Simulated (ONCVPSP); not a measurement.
# An ONCV potential for magnesium, from input to tests

Aim: build the potential from the settings below, then test how well it stands in for the atom: other configurations, scattering, ghost states and the plane-wave cutoff that it needs.

Program: ONCVPSP 4.0.1.1 (patched build). Reference atom: PBEsol, scalar-relativistic, spherical and spin-unpolarised. All values are calculated.

## (1) Settings

Typed settings, in words:

| Item | Value |
| --- | --- |
| element | magnesium (Mg, Z = 12) |
| type | optimised norm-conserving Vanderbilt (ONCV) |
| frozen core | [He] 2s2 |
| valence charge | 8 |
| reference configuration | 2p6 3s2 |
| partial waves | 3s: rc 1.95 bohr, ncon 3, nbas 6, qcut 3.1 1/bohr, 2 projectors, debl 2.6 Ha; 2p: rc 1.00 bohr, ncon 5, nbas 9, qcut 15.1 1/bohr, 2 projectors, debl 2.9 Ha; d scattering state at 0.08 Ha: rc 1.85 bohr, ncon 3, nbas 7, qcut 5.5 1/bohr, 3 projectors, debl 2.4 Ha |
| local potential | polynomial inside 0.90 bohr (lpopt 5, dvloc0 0 Ha) |
| core correction | not asked for |

## (2) Generation

Mg.dat

```
# ATOM AND REFERENCE CONFIGURATION
# atsym  z   nc   nv     iexc    psfile
  Mg 12.00    2    2  -116133      upf
#
#   n    l    f
    1    0    2.00
    2    0    2.00
    2    1    6.00
    3    0    2.00
#
# PSEUDOPOTENTIAL AND OPTIMIZATION
# lmax
    2
#
#   l,   rc,      ep,       ncon, nbas, qcut
    0    1.95    0.00    3    6    3.10
    1    1.00    0.00    5    9   15.10
    2    1.85    0.08    3    7    5.50
#
# LOCAL POTENTIAL
# lloc, lpopt,  rc(5),   dvloc0
    4    5    0.90    0.00
#
# VANDERBILT-KLEINMAN-BYLANDER PROJECTORs
# l, nproj, debl
    0    2    2.60
    1    2    2.90
    2    3    2.40
#
# MODEL CORE CHARGE
# icmod, fcfact, rcfact
    0    0.00    0.00
#
# LOG DERIVATIVE ANALYSIS
# epsh1, epsh2, depsh
   -3.00    5.00    0.02
#
# OUTPUT GRID
# rlmax, drl
    6.00    0.01
#
# TEST CONFIGURATIONS
# ncnf
    4
# nvcnf
#   n    l    f
    2
    2    1    6.00
    3    0    1.00
#
    2
    2    1    6.00
    3    0    0.00
#
    2
    2    1    6.00
    3    0    1.50
#
    3
    2    1    6.00
    3    0    0.00
    3    1    1.00
#
```

Launch:

```bash
$ oncvpsp.x < Mg.dat > Mg.out
```

What the program wrote to Mg.out (without the consistency checks and plot data):

```text
ONCVPSP  (Optimized Norm-Conservinng Vanderbilt PSeudopotential)
scalar-relativistic version 4.0.1.1, modified

#   n    l    f        energy (Ha)
    1    0    2.00    -4.6180734E+01
    2    0    2.00    -2.9250022E+00
    2    1    6.00    -1.7107203E+00
    3    0    2.00    -1.7196491E-01

Reference configufation results
  iterations    26
  all-electron total energy (Ha)   -1.99840359D+02

Begin loop to  construct optimized pseudo wave functions
and semi-local pseudopoentials for all angular momenta

   Wellstate for l =  0  n =  5
     eigenvalue =   2.4280
     asymptotic potential =   2.9280
     half-point radius =  3.7918

Calculating optimized projector #   1

 for l=   0

    Fraction of norm inside rc  0.157158
    Optimizing pswf for qcut=   3.11 a_B^-1,  ecut=   4.83 Ha
    Residual kinetic energy error=  1.72D-04 Ha

    Energy error per electron        Cutoff
         Ha          eV             Ha
         0.01000     0.27211        2.04
         0.00100     0.02721        3.68
         0.00010     0.00272        5.59
         0.00001     0.00027       16.31

Calculating optimized projector #   2

 for l=   0

    Fraction of norm inside rc  0.137291
    Optimizing pswf for qcut=   3.11 a_B^-1,  ecut=   4.83 Ha
    Residual kinetic energy error=  5.23D-02 Ha

    Energy error per electron        Cutoff
         Ha          eV             Ha
         0.01000     0.27211        6.05
         0.00100     0.02721       12.37
         0.00010     0.00272       27.60
         0.00001     0.00027       66.21

   Wellstate for l =  1  n =  4
     eigenvalue =   1.1893
     asymptotic potential =   1.6893
     half-point radius =  3.8013

Calculating optimized projector #   1

 for l=   1

    Fraction of norm inside rc  0.829244
    Optimizing pswf for qcut=  15.12 a_B^-1,  ecut= 114.23 Ha
    Residual kinetic energy error=  3.21D-06 Ha

    Energy error per electron        Cutoff
         Ha          eV             Ha
         0.01000     0.27211       70.17
         0.00100     0.02721       86.08
         0.00010     0.00272       98.58
         0.00001     0.00027      108.68

Calculating optimized projector #   2

 for l=   1

    Fraction of norm inside rc  0.039372
    Optimizing pswf for qcut=  15.12 a_B^-1,  ecut= 114.23 Ha
    Residual kinetic energy error=  1.79D-06 Ha

    Energy error per electron        Cutoff
         Ha          eV             Ha
         0.01000     0.27211       55.41
         0.00100     0.02721       76.27
         0.00010     0.00272       92.61
         0.00001     0.00027      105.37

   Wellstate for l =  2  n =  3
     eigenvalue =   0.0800
     asymptotic potential =   0.5800
     half-point radius = 15.4707

   Wellstate for l =  2  n =  5
     eigenvalue =   2.4800
     asymptotic potential =   2.9800
     half-point radius =  4.0405

   Wellstate for l =  2  n =  6
     eigenvalue =   4.8800
     asymptotic potential =   5.3800
     half-point radius =  3.6026

Calculating optimized projector #   1

 for l=   2

    Fraction of norm inside rc  0.006585
    Optimizing pswf for qcut=   5.50 a_B^-1,  ecut=  15.11 Ha
    Residual kinetic energy error=  7.01D-07 Ha

    Energy error per electron        Cutoff
         Ha          eV             Ha
         0.01000     0.27211        0.73
         0.00100     0.02721        2.77
         0.00010     0.00272        7.44
         0.00001     0.00027       11.38

Calculating optimized projector #   2

 for l=   2

    Fraction of norm inside rc  0.181236
    Optimizing pswf for qcut=   5.50 a_B^-1,  ecut=  15.11 Ha
    Residual kinetic energy error=  1.68D-03 Ha

    Energy error per electron        Cutoff
         Ha          eV             Ha
         0.01000     0.27211       11.77
         0.00100     0.02721       16.35
         0.00010     0.00272       49.19
         0.00001     0.00027       76.56

Calculating optimized projector #   3

 for l=   2

    Fraction of norm inside rc  0.137818
    Optimizing pswf for qcut=   5.50 a_B^-1,  ecut=  15.11 Ha
    Residual kinetic energy error=  1.63D-02 Ha

    Energy error per electron        Cutoff
         Ha          eV             Ha
         0.01000     0.27211       16.13
         0.00100     0.02721       25.13
         0.00010     0.00272       50.94
         0.00001     0.00027      104.03

Construct Vanderbilt / Kleinmman-Bylander projectors

B matrix Hermiticity error, ll=   0
   1   2   -7.1163E-05

  Orthonormal projector coefficients  6.1546E+00  5.6131E-01

B matrix Hermiticity error, ll=   1
   1   2   -2.0164E-04

  Orthonormal projector coefficients -1.4502E+01 -3.5374E+00

B matrix Hermiticity error, ll=   2
   1   2   -8.4212E-06
   1   3    3.2131E-06
   2   3    6.7635E-05

  Orthonormal projector coefficients  5.5470E+00 -2.8768E+00 -1.3603E+00

Pseudoatom total energy  -37.571018

Diagnostic tests using Vanderbilt-Kleinman-Bylander pseudopotentials
  1 or more projectors used as specified by nproj input data

   l    rcore       rmatch      e in        delta e   norm test  slope test

   0   1.9541509   2.0134831  -0.1719649  -0.0000010   0.9999999   1.0000137
   0   1.9541509   2.0134831   2.4280351  -0.0000264   0.9999953   0.9999953

   1   1.0059635   1.0365068  -1.7107203  -0.0000157   1.0001117   1.0001340
   1   1.0059635   1.0365068   1.1892797   0.0000193   1.0002389   1.0002389

   2   1.8517240   1.9079464   0.0800000  -0.0000453   1.0000142   1.0000142
   2   1.8517240   1.9079464   2.4800000   0.0000205   1.0001327   1.0001327
   2   1.8517240   1.9079464   4.8800000  -0.0001789   1.0001887   1.0001887

 Testing for bound ghosts
   n   l    E NL Schr. Eq   E Basis Diag.   E Cutoff

   1   0       -0.171966       -0.150010     32.45

   2   1       -1.710736       -1.709533    390.56

 Testing for highly-localized positive-energy ghosts
       l    <radius>/rc     E Basis Diag.   E Cutoff

       0        0.238184        2.035513     32.45  WARNING - GHOST(+)

Test configuration 0

   n   l     f        eae           eps        diff
   1   0  2.0000  -46.18073371
   2   0  2.0000   -2.92500224
   2   1  6.0000   -1.71072028   -1.71073596   -1.57D-05
   3   0  2.0000   -0.17196491   -0.17196593   -1.02D-06

    Total energies and differences
      AE_ref= -1.99840359D+02  AE_tst= -1.99840359D+02  dif=  0.00D+00
      PS_ref= -3.75710177D+01  PS_tst= -3.75710177D+01  dif=  7.11D-14
      PSP excitation error= -7.11D-14

Test configuration 1

   n   l     f        eae           eps        diff
   1   0  2.0000  -46.51888254
   2   0  2.0000   -3.25805783
   2   1  6.0000   -2.04336711   -2.03883317    4.53D-03
   3   0  1.0000   -0.41564434   -0.41535307    2.91D-04

    Total energies and differences
      AE_ref= -1.99840359D+02  AE_tst= -1.99549283D+02  dif=  2.91D-01
      PS_ref= -3.75710177D+01  PS_tst= -3.72800226D+01  dif=  2.91D-01
      PSP excitation error=  8.13D-05

Test configuration 2

   n   l     f        eae           eps        diff
   1   0  2.0000  -46.93298535
   2   0  2.0000   -3.66231457
   2   1  6.0000   -2.44663152   -2.43261337    1.40D-02

    Total energies and differences
      AE_ref= -1.99840359D+02  AE_tst= -1.99004798D+02  dif=  8.36D-01
      PS_ref= -3.75710177D+01  PS_tst= -3.67370958D+01  dif=  8.34D-01
      PSP excitation error=  1.64D-03

Test configuration 3

   n   l     f        eae           eps        diff
   1   0  2.0000  -46.33920990
   2   0  2.0000   -3.08150963
   2   1  6.0000   -1.86706563   -1.86527665    1.79D-03
   3   0  1.5000   -0.28971252   -0.28965087    6.16D-05

    Total energies and differences
      AE_ref= -1.99840359D+02  AE_tst= -1.99725374D+02  dif=  1.15D-01
      PS_ref= -3.75710177D+01  PS_tst= -3.74560416D+01  dif=  1.15D-01
      PSP excitation error=  8.88D-06

Test configuration 4

   n   l     f        eae           eps        diff
   1   0  2.0000  -46.58716698
   2   0  2.0000   -3.32562643
   2   1  6.0000   -2.11012964   -2.09668730    1.34D-02
   3   1  1.0000   -0.28462219   -0.28414399    4.78D-04

    Total energies and differences
      AE_ref= -1.99840359D+02  AE_tst= -1.99390908D+02  dif=  4.49D-01
      PS_ref= -3.75710177D+01  PS_tst= -3.71219271D+01  dif=  4.49D-01
      PSP excitation error=  3.61D-04
```

It took 5.3 s on 1 thread of Neoverse-N1, shared host.

All-electron and pseudo partial waves u(r) = r·R(r), from the program's wave files:

| r (bohr) | 3s AE | 3s PS | 2p AE | 2p PS |
| --- | --- | --- | --- | --- |
| 0.098 | 0.1066 | 0.0094 | 0.2917 | 0.1507 |
| 0.195 | -0.0289 | 0.0195 | 0.6946 | 0.5117 |
| 0.292 | -0.1569 | 0.0313 | 0.9748 | 0.8977 |
| 0.390 | -0.2269 | 0.0455 | 1.1165 | 1.1519 |
| 0.488 | -0.2403 | 0.0624 | 1.1504 | 1.2239 |
| 0.585 | -0.2133 | 0.0823 | 1.1157 | 1.1681 |
| 0.682 | -0.1608 | 0.1053 | 1.0423 | 1.0628 |
| 0.780 | -0.0932 | 0.1318 | 0.9488 | 0.9525 |
| 0.878 | -0.0191 | 0.1615 | 0.8485 | 0.8486 |
| 0.975 | 0.0554 | 0.1936 | 0.7501 | 0.7500 |
| 1.072 | 0.1277 | 0.2282 | 0.6568 | 0.6567 |
| 1.170 | 0.1964 | 0.2651 | 0.5701 | 0.5700 |
| 1.268 | 0.2596 | 0.3034 | 0.4920 | 0.4919 |
| 1.365 | 0.3162 | 0.3419 | 0.4233 | 0.4232 |
| 1.463 | 0.3671 | 0.3805 | 0.3623 | 0.3622 |
| 1.560 | 0.4114 | 0.4174 | 0.3096 | 0.3096 |
| 1.658 | 0.4504 | 0.4525 | 0.2637 | 0.2636 |
| 1.755 | 0.4837 | 0.4842 | 0.2245 | 0.2245 |
| 1.852 | 0.5121 | 0.5122 | 0.1909 | 0.1909 |
| 1.950 | 0.5361 | 0.5361 | 0.1620 | 0.1619 |
| 2.047 | 0.5555 | 0.5555 | 0.1375 | 0.1375 |
| 2.145 | 0.5709 | 0.5709 | 0.1164 | 0.1164 |
| 2.242 | 0.5824 | 0.5824 | 0.0987 | 0.0987 |
| 2.340 | 0.5905 | 0.5905 | 0.0834 | 0.0834 |
| 2.438 | 0.5953 | 0.5953 | 0.0705 | 0.0705 |
| 2.535 | 0.5972 | 0.5972 | 0.0596 | 0.0596 |

## (3) The configuration tests of the same run

The tests as a table, with energies relative to 2p6 3s2.

```tsv
valence configuration	charge	ΔE all-electron (eV)	error AE − PS (meV)
2p6 3s1	+1	7.921	+2.2
2p6 3s0	+2	22.737	+45
2p6 3s1.5	+0.5	3.129	+0.2
2p6 3s0 3p1	+1	12.230	+9.8
```

## (4) Scattering by logarithmic derivatives

Taken from the files of the generation run. The phase is arctan(r·R′/R) of the radial function R, unwrapped, with energies in Ha. A pole is an energy at which the radial function vanishes at the test radius. The pseudo phase is shifted by a multiple of π to meet the all-electron one at the reference energy. Levels narrower than the energy grid can be missing from the poles. The last column is the largest difference on the grid between −0.5 and +0.5 Ha.

| channel | radius (bohr) | reference (Ha) | poles AE | poles PS | window around the reference with phases within 0.05 rad (Ha) | largest difference near zero (rad) |
| --- | --- | --- | --- | --- | --- | --- |
| s | 1.98 | -0.17 | -2.90, 2.14 | 2.00, 2.16 | -2.6 to 2.0 | 0.003 |
| p | 1.02 | -1.71 | -0.41 | -0.41 | the whole range | 0.000 |
| d | 1.87 | 0.08 | 2.64 | 2.64 | the whole range | 0.000 |

Phases (rad) along the scan:

| E (Ha) | s AE | s PS | d AE | d PS |
| --- | --- | --- | --- | --- |
| -2.98 | 0.616 | -1.854 | 1.313 | 1.313 |
| -2.54 | -1.847 | -1.889 | 1.290 | 1.290 |
| -2.10 | -1.917 | -1.939 | 1.260 | 1.260 |
| -1.66 | -2.000 | -2.014 | 1.220 | 1.220 |
| -1.22 | -2.133 | -2.143 | 1.164 | 1.164 |
| -0.78 | -2.401 | -2.407 | 1.076 | 1.076 |
| -0.34 | -3.026 | -3.026 | 0.922 | 0.922 |
| 0.10 | -3.870 | -3.872 | 0.604 | 0.604 |
| 0.54 | -4.299 | -4.303 | -0.087 | -0.087 |
| 0.98 | -4.492 | -4.497 | -0.842 | -0.842 |
| 1.42 | -4.600 | -4.605 | -1.212 | -1.212 |
| 1.86 | -4.673 | -4.680 | -1.393 | -1.393 |
| 2.30 | -4.732 | -7.874 | -1.504 | -1.504 |
| 2.74 | -4.788 | -7.929 | -1.589 | -1.589 |
| 3.18 | -4.850 | -7.987 | -1.671 | -1.671 |
| 3.62 | -4.933 | -8.063 | -1.773 | -1.773 |
| 4.06 | -5.077 | -8.188 | -1.948 | -1.948 |
| 4.50 | -5.426 | -8.472 | -2.421 | -2.421 |
| 4.94 | -6.467 | -9.377 | -3.649 | -3.650 |

## (5) Convergence and ghost test

Read off the output, the cutoffs (Ha) at which the residual kinetic energy of the hardest occupied pseudo-wave falls to 1 and 0.1 mHa per electron: 86 Ha and 99 Ha.

The program's own ghost test: no bound ghost flagged; GHOST(+) flagged for s at 55.4 eV.

Cutoff (Ha) at which the first wave of each channel reaches a given error (Ha per electron):

| error | s | p | d |
| --- | --- | --- | --- |
| 1.0e-02 | 2.0 | 70.2 | 0.7 |
| 3.2e-03 | 2.9 | 78.6 | 1.4 |
| 1.0e-03 | 3.7 | 86.1 | 2.8 |
| 3.2e-04 | 4.4 | 92.7 | 5.0 |
| 1.0e-04 | 5.6 | 98.6 | 7.4 |
| 3.2e-05 | 9.2 | 103.7 | 9.6 |
| 1.0e-05 | 16.3 | 108.7 | 11.4 |

## (6) Results

| quantity | value |
| --- | --- |
| cutoffs for 1 and 0.1 mHa per electron, occupied waves | 86 Ha and 99 Ha |
| bound ghosts | none found |
| GHOST(+) flags | s at 55 eV |
| largest test error (AE − PS) | +45 meV, for 2p6 3s0 |
| largest phase difference near zero energy, channels read | 0.003 rad |

**Reading.** By total energies transferability is fair: the largest error is 45 meV on 22.7 eV, for 2p6 3s0. The potential is very hard: the looser tolerance needs 86 Ha. At the looser tolerance the 2p wave is the slowest; 3s needs 4 Ha. No bound ghost shows below the valence levels. Near zero energy the phases of the channels with partial waves agree within 0.003 rad. The program also flags highly localised states, GHOST(+) (s).
